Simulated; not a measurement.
Run this with the Python package of the program (0.2.0) and show what comes out.

`states_f2gah.py`:
```python
"""Restricted and unrestricted solutions of F2GaH, stretched and not."""

import warnings

import dft
import numpy as np

GEOMETRY = """
F    -0.92660   -0.45870    1.13730
Ga    0.05780    0.10080   -0.26060
F     1.65720   -0.41330    0.33530
H    -0.73280    0.71100   -1.23230
"""

warnings.simplefilter("ignore", dft.DeckWarning)

system = dft.Crystal.molecule()
for line in GEOMETRY.strip().splitlines():
    symbol, *xyz = line.split()
    system = system.atom(symbol, [float(v) for v in xyz])
symbols = [site.symbol for site in system.cartesian_sites]

start = np.array([site.position_ang for site in system.cartesian_sites])
for factor in [1.0, 1.3]:
    xyz = (start - start.mean(axis=0)) * factor
    scaled = dft.Crystal.molecule()
    for symbol, place in zip(symbols, xyz):
        scaled = scaled.atom(symbol, place.tolist())
    model = (
        scaled.calculation()
        .basis(gaussian="def2-SVP")
        .functional("b3lyp")
        .spin("collinear")
    )
    for search in ("off", "standard"):
        try:
            data = model.scf(lower_state_search=search).run(threads=1).report
        except dft.DftError as error:
            print(f"x{factor} search {search}: {type(error).__name__}")
            continue
        state = data["mean_field"]["state"]
        print(f"all distances x{factor}, search {search:8s} E = {data['free_energy_ev']:.5f} eV  <S^2> = {abs(state['spin_squared']):.3f}  other states met: {len(data['mean_field']['others'])}")
```

```console
$ python states_f2gah.py
all distances x1.0, search off      E = -57819.81252 eV  <S^2> = 0.000  other states met: 0
all distances x1.0, search standard E = -57819.81252 eV  <S^2> = 0.000  other states met: 0
all distances x1.3, search off      E = -57815.72027 eV  <S^2> = 0.000  other states met: 0
all distances x1.3, search standard E = -57815.72027 eV  <S^2> = 0.000  other states met: 2
```

Notes:
- Total energies depend on the basis set; only differences at equal settings carry meaning.
- The count of other states can hold repeated and symmetry-equivalent ends of the search; scaling all distances is a test, and for more than two atoms no physical path.
- The geometry comes from a force field and isn't relaxed at this level.
- b3lyp holds the VWN-RPA fit, as in Gaussian; the form of ORCA and Turbomole is b3lyp5.
- Finished in 7.3 s on 1 thread of Arm Neoverse V2, with other jobs on the host, peak memory 0.23 GiB.
